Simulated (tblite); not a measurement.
# B2SiH3OF (SMILES FB1BO[SiH2]1) at GFN2-xTB

Wanted: a geometry optimisation of B2SiH3OF. The job is set up through a Python script.

Program for the calculation: tblite 0.8.0.

### Step 1. The system as given

B2SiH3OF: 8 atoms, total charge 0, spin state singlet. As SMILES, `FB1BO[SiH2]1`. The coordinates come from a PBE0-D4/def2-TZVP relaxation. The run starts from this shape.

Bond lengths: F1–B2 1.306 Å, B2–B3 1.746 Å, B3–O4 1.365 Å, B2–Si5 2.041 Å, O4–Si5 1.721 Å, B3–H6 1.197 Å, Si5–H7 1.489 Å, Si5–H8 1.489 Å. Some angles: F1–B2–B3 139.6°, F1–B2–Si5 140.7°, B3–B2–Si5 79.7°, B2–B3–O4 98.8°, B3–O4–Si5 103.7°, B2–Si5–O4 77.8°, B2–B3–H6 140.6°, O4–B3–H6 120.6°, B2–Si5–H7 123.0°, B2–Si5–H8 123.0°.

### Step 2. A structure relaxation at GFN2-xTB

start.xyz reads:

```xyz
8
start geometry
F     -0.634600    -0.912100     2.235600
B     -0.229200    -0.367200     1.119900
B      0.848600     0.890900     0.568500
O      0.644400     0.766700    -0.775900
Si    -0.499600    -0.513000    -0.897400
H      1.607300     1.712300     0.996800
H     -1.722100    -0.018900    -1.588700
H      0.077300    -1.615700    -1.714600
```

calc.py reads:

```python
import json
import numpy as np
from tblite.interface import Calculator
from tblite.interface import symbols_to_numbers
from scipy.optimize import minimize

symbols = list(map(str, np.loadtxt("start.xyz", skiprows=2, usecols=0, dtype=str, ndmin=1)))
numbers = np.array(symbols_to_numbers(symbols))
positions = np.loadtxt("start.xyz", skiprows=2, usecols=(1, 2, 3), ndmin=2) / 0.529177210903

tb = Calculator("GFN2-xTB", numbers, positions, charge=0, uhf=0)
tb.set("verbosity", 0)
tb.set("accuracy", 0.01)
last, frames, energies, grads = [None], [], [], []

def fun(x):
    tb.update(x.reshape(-1, 3))
    last[0] = tb.singlepoint(last[0])
    return float(last[0].get('energy')), last[0].get('gradient').ravel()

def show(x):
    e, g = fun(x)
    frames.append(x.reshape(-1, 3).tolist())
    energies.append(e)
    grads.append(g.reshape(-1, 3).tolist())
    print(f"{len(energies) - 1:4d} {e:16.9f} {np.abs(g).max():12.3e} {np.linalg.norm(g):12.3e}")

print("step      energy/Eh       max grad     grad norm")
show(positions.ravel())
opt = minimize(fun, positions.ravel(), jac=True, method="BFGS", callback=show, options={"gtol": 3e-05, "maxiter": 500})
print("converged:", opt.success, "-", opt.message)
fun(opt.x)
wfn = last[0]
final = opt.x.reshape(-1, 3)
print("final geometry (angstrom)")
for s, p in zip(symbols, final * 0.529177210903):
    print(f"{s:<2} {p[0]:12.6f} {p[1]:12.6f} {p[2]:12.6f}")
print(f"Total energy: {wfn.get('energy'):.8f} Eh")
eps = np.atleast_2d(wfn.get("orbital-energies")) * 27.211386
occ = np.atleast_2d(wfn.get("orbital-occupations"))
filled = occ.sum(axis=0) if eps.shape[0] == 1 else occ[0]
homo = np.nonzero(filled > 0.5)[0].max()
print("  MO   occupation   energy/eV")
for i in range(max(0, homo - 4), min(eps.shape[1], homo + 5)):
    print(f"{i + 1:4d} {filled[i]:10.4f} {eps[0, i]:12.4f}")
mu = wfn.get("dipole") * 2.541746
print(f"|mu|: {np.linalg.norm(mu):.4f} D, components " + " ".join(f"{c:.4f}" for c in mu))
q = wfn.get("charges")
print("Charges:", " ".join(f"{s}{i + 1}={c:+.4f}" for i, (s, c) in enumerate(zip(symbols, q))))
out = {k: np.asarray(wfn.get(k)).tolist() for k in ("energy", "gradient", "charges", "dipole", "orbital-energies", "orbital-occupations")}
out.update(symbols=symbols, positions=(positions * 0.529177210903).tolist(), final=final.tolist(), frames=frames, step_energies=energies, grads=grads, success=bool(opt.success))
json.dump(out, open("results.json", "w"))
```

Started as:

```sh
$ python calc.py
```

What it wrote:

```text
step      energy/Eh       max grad     grad norm
   0    -14.576237052    2.477e-02    4.219e-02
   1    -14.577493386    7.538e-03    2.286e-02
   2    -14.578325144    1.285e-02    1.888e-02
   3    -14.578929356    1.210e-02    1.887e-02
   4    -14.579327727    6.966e-03    1.354e-02
   5    -14.579504955    3.306e-03    7.007e-03
   6    -14.579565903    2.992e-03    6.328e-03
   7    -14.579648187    4.009e-03    7.183e-03
   8    -14.579731331    3.282e-03    7.337e-03
   9    -14.579807385    4.024e-03    6.027e-03
  10    -14.579855851    2.807e-03    4.146e-03
  11    -14.579879224    1.154e-03    3.098e-03
  12    -14.579892791    9.557e-04    2.712e-03
  13    -14.579905334    9.388e-04    2.444e-03
  14    -14.579914816    1.219e-03    2.064e-03
  15    -14.579920557    1.091e-03    1.509e-03
  16    -14.579923393    5.831e-04    1.000e-03
  17    -14.579924687    3.402e-04    6.903e-04
  18    -14.579925335    2.630e-04    5.165e-04
  19    -14.579925711    1.456e-04    4.277e-04
  20    -14.579926007    1.657e-04    4.033e-04
  21    -14.579926307    1.639e-04    4.103e-04
  22    -14.579926596    1.701e-04    3.965e-04
  23    -14.579926835    1.376e-04    3.384e-04
  24    -14.579927001    1.091e-04    2.553e-04
  25    -14.579927089    6.899e-05    1.635e-04
  26    -14.579927119    3.688e-05    7.964e-05
  27    -14.579927125    1.593e-05    3.165e-05
converged: True - Optimization terminated successfully.
final geometry (angstrom)
F     -0.656813    -0.934596     2.202931
B     -0.209668    -0.344107     1.106380
B      0.839767     0.880241     0.577954
O      0.609124     0.725069    -0.752699
Si    -0.529745    -0.550658    -0.850172
H      1.598552     1.708270     0.922491
H     -1.672146     0.021448    -1.568915
H      0.113029    -1.562666    -1.693769
Total energy: -14.57992712 Eh
  MO   occupation   energy/eV
   9     2.0000     -13.2965
  10     2.0000     -12.4089
  11     2.0000     -11.7094
  12     2.0000     -10.7959
  13     2.0000      -9.9442
  14     0.0000      -8.0163
  15     0.0000      -5.5946
  16     0.0000      -5.5453
  17     0.0000      -4.3041
|mu|: 1.1287 D, components -0.7504 -0.8413 -0.0546
Charges: F1=-0.2517 B2=+0.2408 B3=+0.2596 O4=-0.4577 Si5=+0.4835 H6=-0.1012 H7=-0.0866 H8=-0.0866
```

Wall time 1.5 s (1 thread of Intel Xeon at 2.50GHz (Skylake/Cascade Lake), shared host).

Step by step:

| step | energy from the first frame kept (eV) | largest force (eV/Å) |
| --- | --- | --- |
| 0 | 0.0000 | 1.7132 |
| 2 | -0.0568 | 0.6988 |
| 4 | -0.0841 | 0.4601 |
| 6 | -0.0906 | 0.2396 |
| 8 | -0.0951 | 0.2317 |
| 10 | -0.0985 | 0.1471 |
| 12 | -0.0995 | 0.0752 |
| 14 | -0.1001 | 0.0693 |
| 16 | -0.1003 | 0.0341 |
| 18 | -0.1004 | 0.0137 |
| 20 | -0.1004 | 0.0111 |
| 22 | -0.1004 | 0.0093 |
| 24 | -0.1004 | 0.0079 |
| 26 | -0.1004 | 0.0026 |
| 27 | -0.1004 | 0.0008 |

After the run. Bond lengths: F1–B2 1.323 Å, B2–B3 1.697 Å, B3–O4 1.359 Å, B2–Si5 1.993 Å, O4–Si5 1.713 Å, B3–H6 1.175 Å, Si5–H7 1.466 Å, Si5–H8 1.466 Å. Some angles: F1–B2–B3 142.1°, F1–B2–Si5 135.5°, B3–B2–Si5 82.4°, B2–B3–O4 96.7°, B3–O4–Si5 104.7°, B2–Si5–O4 76.1°, B2–B3–H6 144.8°, O4–B3–H6 118.5°, B2–Si5–H7 124.5°, B2–Si5–H8 124.5°.

### Step 3. What came out

At GFN2-xTB:

| quantity | value |
| --- | --- |
| total energy at the end | -14.57993 Eh |
| dipole moment | 1.13 D |
| HOMO energy | -9.94 eV |
| LUMO energy | -8.02 eV |
| HOMO–LUMO gap | 1.93 eV |

At the final geometry: Bond lengths: F1–B2 1.323 Å, B2–B3 1.697 Å, B3–O4 1.359 Å, B2–Si5 1.993 Å, O4–Si5 1.713 Å, B3–H6 1.175 Å, Si5–H7 1.466 Å, Si5–H8 1.466 Å. Some angles: F1–B2–B3 142.1°, F1–B2–Si5 135.5°, B3–B2–Si5 82.4°, B2–B3–O4 96.7°, B3–O4–Si5 104.7°, B2–Si5–O4 76.1°, B2–B3–H6 144.8°, O4–B3–H6 118.5°, B2–Si5–H7 124.5°, B2–Si5–H8 124.5°. The optimisation took 27 steps and changed the energy by -0.100 eV.
